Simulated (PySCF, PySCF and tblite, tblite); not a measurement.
# C₆H₁₂O: a scan of pseudorotation, part 3 of 4

PySCF and tblite. Atoms count from 0. The steps go on from the part before.

## (12) Shieldings, coordinate held at 252: PBE0/pcSseg-1

What the job is given:

```
{"job": {"kind": "nmr", "xc": "PBE0", "basis": "pcSseg-1", "every": 2, "pop": false}, "charge": 0, "multiplicity": 1}
C     -1.191469     0.447253     1.072396
C     -0.346475    -0.224725    -0.009811
C     -0.963530    -1.556714    -0.419101
C      1.113605    -0.362983     0.452891
C      1.751770     0.975239     0.052069
O      0.846598     1.639236    -0.817294
C     -0.164063     0.732123    -1.198519
H     -1.221574    -0.166663     1.970283
H     -2.210648     0.593677     0.720832
H     -0.772057     1.417854     1.325412
H     -1.021839    -2.223418     0.438451
H     -1.968822    -1.404201    -0.805519
H     -0.368474    -2.039810    -1.191368
H      1.595440    -1.186514    -0.074847
H      1.191779    -0.545050     1.522551
H      1.922376     1.630195     0.912556
H      2.710383     0.824656    -0.460488
H      0.142290     0.172311    -2.096070
H     -1.059130     1.311212    -1.430472
```

Output:

```text
coarse grid: 15048 points
cycle   1  E = -310.5410175365  dE =  8.078e-01  |g| = 6.029e-01  |ddm| = 3.682e+00
cycle   2  E = -310.4908222467  dE =  5.020e-02  |g| = 8.118e-01  |ddm| = 1.316e+00
cycle   3  E = -310.6170808451  dE = -1.263e-01  |g| = 9.025e-02  |ddm| = 8.387e-01
cycle   4  E = -310.6184214006  dE = -1.341e-03  |g| = 3.397e-02  |ddm| = 8.710e-02
cycle   5  E = -310.6186774722  dE = -2.561e-04  |g| = 6.462e-03  |ddm| = 3.690e-02
cycle   6  E = -310.6186851609  dE = -7.689e-06  |g| = 2.508e-03  |ddm| = 8.125e-03
final grid: 142920 points
cycle   7  E = -310.6733717986  dE = -4.086e-05  |g| = 1.373e-02  |ddm| = 3.377e-02
cycle   8  E = -310.6733309720  dE =  4.083e-05  |g| = 1.994e-02  |ddm| = 2.847e-02
cycle   9  E = -310.6734120134  dE = -8.104e-05  |g| = 1.442e-03  |ddm| = 1.735e-02
cycle  10  E = -310.6734124449  dE = -4.314e-07  |g| = 2.436e-04  |ddm| = 1.536e-03
cycle  11  E = -310.6734124556  dE = -1.074e-08  |g| = 7.715e-05  |ddm| = 3.024e-04
cycle  12  E = -310.6734124568  dE = -1.180e-09  |g| = 2.516e-05  |ddm| = 8.065e-05
cycle  13  E = -310.6734124569  dE = -1.370e-10  |g| = 2.137e-06  |ddm| = 1.952e-05
converged SCF energy = -310.6734124569

GIAO shielding tensors (ppm)
atom      isotropic    diamagn.    paramagn.     s11        s22        s33       span
  0 C      158.940     247.283     -88.343    132.228    157.517    187.074     54.846
  1 C      144.591     247.925    -103.334    121.320    154.134    158.320     37.001
  2 C      160.267     245.575     -85.308    135.680    157.569    187.552     51.872
  3 C      143.952     250.309    -106.357    115.621    140.955    175.280     59.658
  4 C      115.816     243.838    -128.022     68.947    105.929    172.573    103.626
  5 O      286.918     396.967    -110.049    183.485    297.588    379.680    196.194
  6 C      103.010     246.747    -143.737     65.317    102.208    141.504     76.187
  7 H       30.911      31.141      -0.230     26.937     28.546     37.249     10.311
  8 H       30.841      31.047      -0.206     26.908     27.880     37.735     10.827
  9 H       30.126      31.063      -0.937     25.235     29.157     35.986     10.752
 10 H       30.380      30.389      -0.009     26.619     27.916     36.606      9.986
 11 H       30.659      30.346       0.313     26.420     28.149     37.406     10.986
 12 H       30.867      30.764       0.103     26.473     28.526     37.603     11.129
 13 H       30.033      32.680      -2.647     25.112     29.149     35.838     10.725
 14 H       30.198      32.284      -2.086     27.107     28.175     35.312      8.205
 15 H       27.456      29.444      -1.988     23.166     25.676     33.525     10.359
 16 H       27.563      28.612      -1.049     22.676     26.215     33.797     11.121
 17 H       28.196      31.711      -3.515     22.958     28.518     33.113     10.155
 18 H       28.047      31.196      -3.149     24.388     27.320     32.433      8.045
```

Wall time 23 s (1 thread of Arm Neoverse V1, shared host); peak memory 0.85 GiB.

In short: HOMO -7.02 eV, LUMO 1.24 eV; dipole 1.76 D.

## (13) Shieldings, coordinate held at 324.1: PBE0/pcSseg-1

What the job is given:

```
{"job": {"kind": "nmr", "xc": "PBE0", "basis": "pcSseg-1", "every": 2, "pop": false}, "charge": 0, "multiplicity": 1}
C     -1.187958     0.424777     1.081934
C     -0.324900    -0.214484    -0.007616
C     -0.932212    -1.553306    -0.420626
C      1.130678    -0.364260     0.467069
C      1.758068     0.954913     0.027502
O      1.144572     1.274399    -1.203266
C     -0.168553     0.738752    -1.215800
H     -1.239666    -0.226233     1.952351
H     -2.199978     0.587000     0.716457
H     -0.777454     1.382764     1.391880
H     -0.980152    -2.224278     0.434762
H     -1.940875    -1.409749    -0.802705
H     -0.333406    -2.025364    -1.196495
H      1.609848    -1.192109    -0.056612
H      1.208868    -0.527786     1.539337
H      1.562783     1.746516     0.767070
H      2.834085     0.893275    -0.144088
H     -0.300380     0.212115    -2.166340
H     -0.898420     1.556731    -1.172692
```

Output:

```text
coarse grid: 15048 points
cycle   1  E = -310.5379855125  dE =  8.045e-01  |g| = 6.049e-01  |ddm| = 3.672e+00
cycle   2  E = -310.4876160755  dE =  5.037e-02  |g| = 8.145e-01  |ddm| = 1.269e+00
cycle   3  E = -310.6145889272  dE = -1.270e-01  |g| = 9.038e-02  |ddm| = 7.907e-01
cycle   4  E = -310.6159297624  dE = -1.341e-03  |g| = 3.416e-02  |ddm| = 8.294e-02
cycle   5  E = -310.6161893443  dE = -2.596e-04  |g| = 6.377e-03  |ddm| = 3.561e-02
cycle   6  E = -310.6161968601  dE = -7.516e-06  |g| = 2.461e-03  |ddm| = 7.987e-03
final grid: 142920 points
cycle   7  E = -310.6718321474  dE = -4.705e-05  |g| = 1.400e-02  |ddm| = 3.604e-02
cycle   8  E = -310.6717895475  dE =  4.260e-05  |g| = 2.039e-02  |ddm| = 2.732e-02
cycle   9  E = -310.6718737886  dE = -8.424e-05  |g| = 1.487e-03  |ddm| = 1.678e-02
cycle  10  E = -310.6718742460  dE = -4.574e-07  |g| = 2.651e-04  |ddm| = 1.487e-03
cycle  11  E = -310.6718742593  dE = -1.335e-08  |g| = 7.900e-05  |ddm| = 3.331e-04
cycle  12  E = -310.6718742605  dE = -1.205e-09  |g| = 2.792e-05  |ddm| = 8.615e-05
cycle  13  E = -310.6718742607  dE = -1.684e-10  |g| = 2.325e-06  |ddm| = 2.174e-05
converged SCF energy = -310.6718742607

GIAO shielding tensors (ppm)
atom      isotropic    diamagn.    paramagn.     s11        s22        s33       span
  0 C      156.965     247.016     -90.052    132.794    153.915    184.186     51.393
  1 C      145.988     248.957    -102.969    119.049    158.103    160.812     41.764
  2 C      156.029     245.650     -89.622    133.640    150.184    184.263     50.623
  3 C      141.232     249.261    -108.029    116.108    141.281    166.307     50.198
  4 C      114.432     245.801    -131.369     69.576    106.419    167.301     97.725
  5 O      277.765     396.618    -118.853    173.028    270.381    389.885    216.857
  6 C      101.669     245.304    -143.635     63.706     98.028    143.272     79.566
  7 H       30.801      31.084      -0.283     26.779     28.278     37.345     10.566
  8 H       30.765      31.008      -0.243     27.003     28.115     37.178     10.175
  9 H       30.271      31.282      -1.011     25.624     28.990     36.200     10.576
 10 H       30.423      30.494      -0.071     26.563     27.998     36.708     10.145
 11 H       30.520      30.470       0.049     26.581     28.030     36.948     10.367
 12 H       30.687      30.868      -0.181     26.446     28.441     37.174     10.728
 13 H       29.948      32.261      -2.313     25.085     28.961     35.799     10.714
 14 H       30.309      32.164      -1.855     26.908     28.498     35.521      8.613
 15 H       27.714      30.284      -2.570     23.516     26.092     33.535     10.019
 16 H       27.545      28.659      -1.114     23.108     25.862     33.666     10.559
 17 H       27.899      31.259      -3.360     23.270     28.411     32.017      8.747
 18 H       27.990      31.105      -3.115     23.934     28.328     31.709      7.775
```

Run time: 23 s. Hardware: 1 thread of Arm Neoverse V1, shared host; peak memory 0.85 GiB.

Key values: HOMO -7.01 eV, LUMO 1.31 eV; dipole 1.80 D.

## (14) Couplings, coordinate held at 0: B3LYP/6-31G*+pcJ-1

What the job is given:

```
{"job": {"kind": "j", "xc": "B3LYP", "basis": {"default": "6-31G*", "H": "pcJ-1"}, "nuclei": ["H"], "every": 4, "pop": false}, "charge": 0, "multiplicity": 1}
C     -1.299964     0.348693     1.090115
C     -0.340434    -0.194320     0.032018
C     -0.834537    -1.552121    -0.464983
C      1.102816    -0.289121     0.574981
C      1.819584     0.867011    -0.126807
O      1.189626     0.980132    -1.381606
C     -0.189968     0.806084    -1.145072
H     -1.398441    -0.359531     1.910191
H     -2.285718     0.512264     0.659224
H     -0.939432     1.293177     1.492045
H     -0.842898    -2.274618     0.348697
H     -1.845469    -1.468654    -0.858540
H     -0.186880    -1.926397    -1.254195
H      1.555587    -1.236095     0.282649
H      1.146699    -0.201290     1.658190
H      1.697569     1.801096     0.443594
H      2.880997     0.690008    -0.299543
H     -0.639129     0.446746    -2.071907
H     -0.646618     1.771474    -0.879921
```

Output:

```text
coarse grid: 15048 points
cycle   1  E = -311.0442742602  dE =  7.568e-01  |g| = 6.763e-01  |ddm| = 3.499e+00
cycle   2  E = -310.9514716287  dE =  9.280e-02  |g| = 9.676e-01  |ddm| = 1.523e+00
cycle   3  E = -311.1451064041  dE = -1.936e-01  |g| = 1.108e-01  |ddm| = 9.788e-01
cycle   4  E = -311.1473029163  dE = -2.197e-03  |g| = 4.115e-02  |ddm| = 1.168e-01
cycle   5  E = -311.1476923563  dE = -3.894e-04  |g| = 7.947e-03  |ddm| = 4.386e-02
cycle   6  E = -311.1477045890  dE = -1.223e-05  |g| = 3.130e-03  |ddm| = 1.036e-02
cycle   7  E = -311.1477068914  dE = -2.302e-06  |g| = 1.900e-04  |ddm| = 2.773e-03
final grid: 142920 points
cycle   8  E = -311.0930364328  dE = -6.154e-05  |g| = 7.974e-03  |ddm| = 3.507e-02
cycle   9  E = -311.0930253143  dE =  1.112e-05  |g| = 1.056e-02  |ddm| = 1.642e-02
cycle  10  E = -311.0930524734  dE = -2.716e-05  |g| = 1.167e-03  |ddm| = 1.007e-02
cycle  11  E = -311.0930527330  dE = -2.595e-07  |g| = 2.939e-04  |ddm| = 1.215e-03
cycle  12  E = -311.0930527491  dE = -1.611e-08  |g| = 6.839e-05  |ddm| = 2.834e-04
cycle  13  E = -311.0930527500  dE = -8.632e-10  |g| = 2.640e-05  |ddm| = 8.086e-05
converged SCF energy = -311.0930527500

Indirect spin-spin couplings (Hz)
  i      j    bonds     total        FC       PSO       DSO        SD
  7 H    8 H    2    -13.620   -13.197     1.947    -2.370         -
  7 H    9 H    2    -13.303   -12.886     1.912    -2.330         -
  7 H   10 H    4      0.325    -0.095    -1.016     1.437         -
  7 H   11 H    4     -0.334    -0.231     0.214    -0.316         -
  7 H   12 H    4     -0.297     0.174     1.065    -1.536         -
  7 H   13 H    4     -0.447    -0.239     0.463    -0.671         -
  7 H   14 H    4      0.220    -0.183    -0.927     1.331         -
  7 H   18 H    4      0.420     0.840     1.033    -1.453         -
  8 H    9 H    2    -13.346   -12.937     1.913    -2.322         -
  8 H   10 H    4     -0.445    -0.248     0.423    -0.619         -
  8 H   11 H    4      0.315    -0.108    -1.016     1.438         -
  8 H   12 H    4     -0.469    -0.016     1.025    -1.479         -
  8 H   13 H    4      1.085     1.599     1.244    -1.757         -
  8 H   14 H    4      0.643     1.091     1.061    -1.509         -
  8 H   15 H    5     -0.275    -0.044     0.519    -0.750         -
  8 H   16 H    5     -0.162     0.301     1.084    -1.547         -
  8 H   17 H    4     -0.253    -0.268    -0.002     0.017         -
  8 H   18 H    4      0.203    -0.176    -0.808     1.188         -
  9 H   10 H    4     -0.450     0.003     1.023    -1.477         -
  9 H   11 H    4     -0.341     0.126     1.064    -1.532         -
  9 H   12 H    4      3.304     3.840     1.320    -1.856         -
  9 H   13 H    4     -0.400     0.092     1.103    -1.595         -
  9 H   14 H    4      0.221    -0.152    -0.847     1.220         -
  9 H   15 H    5      0.460    -0.016    -1.208     1.683         -
  9 H   16 H    5     -0.351    -0.024     0.695    -1.023         -
  9 H   17 H    4     -0.241     0.196     0.958    -1.395         -
  9 H   18 H    4      0.323    -0.222    -1.238     1.783         -
 10 H   11 H    2    -13.459   -13.036     1.948    -2.372         -
 10 H   12 H    2    -13.324   -12.899     1.924    -2.349         -
 10 H   14 H    4     -0.271    -0.279    -0.047     0.055         -
 10 H   15 H    5     -0.196     0.152     0.900    -1.248         -
 10 H   16 H    5     -0.308    -0.018     0.734    -1.023         -
 10 H   17 H    4      0.635     1.064     1.054    -1.483         -
 10 H   18 H    4      1.724     2.224     1.227    -1.727         -
 11 H   12 H    2    -13.299   -12.878     1.915    -2.336         -
 11 H   13 H    4      0.667     1.108     1.032    -1.473         -
 11 H   14 H    4     -0.515    -0.029     1.139    -1.625         -
 11 H   15 H    5     -0.263     0.125     0.961    -1.350         -
 11 H   17 H    4      0.321    -0.106    -0.922     1.349         -
 11 H   18 H    4     -0.289    -0.123     0.397    -0.563         -
 12 H   13 H    4      0.284    -0.271    -1.261     1.816         -
 12 H   14 H    4     -0.350     0.070     0.942    -1.362         -
 12 H   15 H    5     -0.375     0.035     0.961    -1.371         -
 12 H   16 H    5     -0.175    -0.022     0.285    -0.439         -
 12 H   17 H    4      0.267    -0.153    -0.920     1.340         -
 12 H   18 H    4     -0.265     0.232     1.081    -1.577         -
 13 H   14 H    2    -12.282   -12.021     1.680    -1.941         -
 13 H   15 H    3     11.237    12.089     1.636    -2.488         -
 13 H   16 H    3      8.725     8.585    -0.180     0.320         -
 13 H   17 H    4     -0.346    -0.003     0.712    -1.056         -
 13 H   18 H    4     -0.937    -0.299     1.447    -2.085         -
 14 H   15 H    3      6.451     6.270    -0.215     0.396         -
 14 H   16 H    3      0.233     0.607     0.809    -1.182         -
 14 H   17 H    4     -1.031    -0.379     1.456    -2.108         -
 14 H   18 H    4     -0.653    -0.312     0.768    -1.110         -
 15 H   16 H    2     -9.188    -8.778     1.658    -2.069         -
 15 H   17 H    4     -1.462    -0.747     1.426    -2.140         -
 15 H   18 H    4      0.331     0.086    -0.655     0.900         -
 16 H   17 H    4     -0.389     0.259     1.419    -2.067         -
 16 H   18 H    4     -1.508    -0.814     1.391    -2.086         -
 17 H   18 H    2     -9.262    -8.944     1.457    -1.776         -
```

Wall time 37 s (1 thread of Arm Neoverse V1, shared host); peak memory 0.95 GiB.

Key values: HOMO -6.71 eV, LUMO 1.20 eV; dipole 1.48 D.

## (15) Couplings, coordinate held at 72: B3LYP/6-31G*+pcJ-1

What the job is given:

```
{"job": {"kind": "j", "xc": "B3LYP", "basis": {"default": "6-31G*", "H": "pcJ-1"}, "nuclei": ["H"], "every": 4, "pop": false}, "charge": 0, "multiplicity": 1}
C     -1.518395     0.149392     1.105015
C     -0.390592    -0.099857     0.110784
C     -0.566598    -1.456710    -0.570947
C      1.002621     0.004748     0.753668
C      1.893666     0.516966    -0.387535
O      1.040470     0.954844    -1.434713
C     -0.283254     1.006929    -0.950097
H     -1.523110    -0.623972     1.869977
H     -2.479924     0.137027     0.596573
H     -1.400601     1.115162     1.592096
H     -0.515928    -2.261488     0.159697
H     -1.531116    -1.506357    -1.071886
H      0.214208    -1.606828    -1.312501
H      1.350466    -0.949872     1.142472
H      0.982381     0.724907     1.572054
H      2.528507     1.349258    -0.058097
H      2.541073    -0.266110    -0.795313
H     -0.953424     0.861134    -1.798721
H     -0.487927     1.990377    -0.498644
```

Output:

```text
coarse grid: 15048 points
cycle   1  E = -311.0452455412  dE =  7.565e-01  |g| = 6.778e-01  |ddm| = 3.507e+00
cycle   2  E = -310.9540404053  dE =  9.121e-02  |g| = 9.655e-01  |ddm| = 1.552e+00
cycle   3  E = -311.1463288752  dE = -1.923e-01  |g| = 1.076e-01  |ddm| = 9.916e-01
cycle   4  E = -311.1483908926  dE = -2.062e-03  |g| = 4.091e-02  |ddm| = 1.158e-01
cycle   5  E = -311.1487746482  dE = -3.838e-04  |g| = 8.003e-03  |ddm| = 4.413e-02
cycle   6  E = -311.1487870799  dE = -1.243e-05  |g| = 3.096e-03  |ddm| = 1.035e-02
cycle   7  E = -311.1487893254  dE = -2.246e-06  |g| = 1.830e-04  |ddm| = 2.726e-03
final grid: 142920 points
cycle   8  E = -311.0939968232  dE = -5.691e-05  |g| = 8.164e-03  |ddm| = 3.155e-02
cycle   9  E = -311.0939859489  dE =  1.087e-05  |g| = 1.059e-02  |ddm| = 1.687e-02
cycle  10  E = -311.0940138495  dE = -2.790e-05  |g| = 1.136e-03  |ddm| = 1.022e-02
cycle  11  E = -311.0940140915  dE = -2.420e-07  |g| = 2.955e-04  |ddm| = 1.227e-03
cycle  12  E = -311.0940141074  dE = -1.598e-08  |g| = 7.134e-05  |ddm| = 2.841e-04
cycle  13  E = -311.0940141084  dE = -9.463e-10  |g| = 2.630e-05  |ddm| = 8.310e-05
converged SCF energy = -311.0940141084

Indirect spin-spin couplings (Hz)
  i      j    bonds     total        FC       PSO       DSO        SD
  7 H    8 H    2    -13.947   -13.513     1.984    -2.418         -
  7 H    9 H    2    -13.612   -13.175     1.952    -2.389         -
  7 H   10 H    4      0.253    -0.139    -0.960     1.353         -
  7 H   11 H    4     -0.359    -0.226     0.284    -0.417         -
  7 H   12 H    4     -0.403     0.059     1.044    -1.506         -
  7 H   15 H    5     -0.160     0.142     0.780    -1.081         -
  7 H   16 H    5     -0.264     0.031     0.756    -1.050         -
  7 H   17 H    4     -0.913    -0.459     1.092    -1.547         -
  7 H   18 H    4     -0.283     0.128     0.999    -1.410         -
  8 H    9 H    2    -13.386   -12.957     1.948    -2.376         -
  8 H   10 H    4     -0.408    -0.234     0.369    -0.542         -
  8 H   11 H    4      0.300    -0.130    -1.043     1.474         -
  8 H   12 H    4     -0.441     0.006     1.005    -1.452         -
  8 H   13 H    4     -0.961    -0.487     1.104    -1.579         -
  8 H   14 H    4      0.346     0.774     1.009    -1.438         -
  8 H   16 H    5     -0.244     0.153     0.974    -1.371         -
  9 H   10 H    4     -0.456     0.005     1.055    -1.516         -
  9 H   11 H    4     -0.269     0.187     1.054    -1.510         -
  9 H   12 H    4      3.179     3.709     1.317    -1.848         -
  9 H   13 H    4     -0.442    -0.129     0.709    -1.022         -
  9 H   14 H    4      0.322    -0.260    -1.342     1.925         -
  9 H   16 H    5     -0.321     0.066     0.935    -1.321         -
  9 H   17 H    4     -0.343    -0.074     0.635    -0.904         -
  9 H   18 H    4      0.368    -0.219    -1.317     1.904         -
 10 H   11 H    2    -13.339   -12.929     1.930    -2.341         -
 10 H   12 H    2    -13.319   -12.925     1.852    -2.245         -
 10 H   13 H    4      0.273    -0.236    -1.165     1.674         -
 10 H   14 H    4     -0.501    -0.172     0.761    -1.091         -
 10 H   15 H    5     -0.237     0.175     0.983    -1.395         -
 10 H   17 H    4      0.178     0.623     1.082    -1.528         -
 10 H   18 H    4      2.394     2.931     1.312    -1.850         -
 11 H   12 H    2    -13.796   -13.418     1.822    -2.200         -
 11 H   13 H    4      0.455     0.902     1.058    -1.506         -
 11 H   14 H    4      2.114     2.641     1.293    -1.820         -
 11 H   15 H    5     -0.555    -0.065     1.156    -1.647         -
 11 H   16 H    5     -0.327    -0.003     0.716    -1.040         -
 11 H   17 H    4      0.337    -0.148    -1.071     1.556         -
 11 H   18 H    4     -0.289     0.078     0.826    -1.193         -
 12 H   14 H    4     -0.510     0.027     1.197    -1.734         -
 12 H   15 H    5     -0.390     0.019     0.854    -1.263         -
 12 H   16 H    5      0.575     0.094    -1.241     1.722         -
 12 H   18 H    4     -0.651    -0.078     1.204    -1.777         -
 13 H   14 H    2    -12.515   -12.261     1.678    -1.932         -
 13 H   15 H    3      2.141     2.654     1.049    -1.562         -
 13 H   16 H    3      9.396     9.172    -0.326     0.550         -
 13 H   17 H    4      0.617     1.211     1.358    -1.951         -
 13 H   18 H    4     -0.730    -0.142     1.327    -1.915         -
 14 H   15 H    3     12.171    11.919    -0.427     0.679         -
 14 H   16 H    3      8.575     9.338     1.454    -2.217         -
 14 H   17 H    4     -0.870    -0.247     1.312    -1.935         -
 14 H   18 H    4      0.229     0.010    -0.527     0.745         -
 15 H   16 H    2     -9.108    -8.731     1.649    -2.027         -
 15 H   17 H    4     -1.207    -0.505     1.496    -2.199         -
 15 H   18 H    4      0.191     0.296     0.085    -0.190         -
 16 H   17 H    4     -1.187    -0.623     1.185    -1.749         -
 16 H   18 H    4     -0.757    -0.028     1.533    -2.262         -
 17 H   18 H    2     -8.539    -8.215     1.464    -1.788         -
```

It took 38 s on 1 thread of Arm Neoverse V1, shared host; peak memory 0.96 GiB.

This run: HOMO -6.56 eV, LUMO 1.10 eV; dipole 1.59 D.

[end of part 3 of 4]
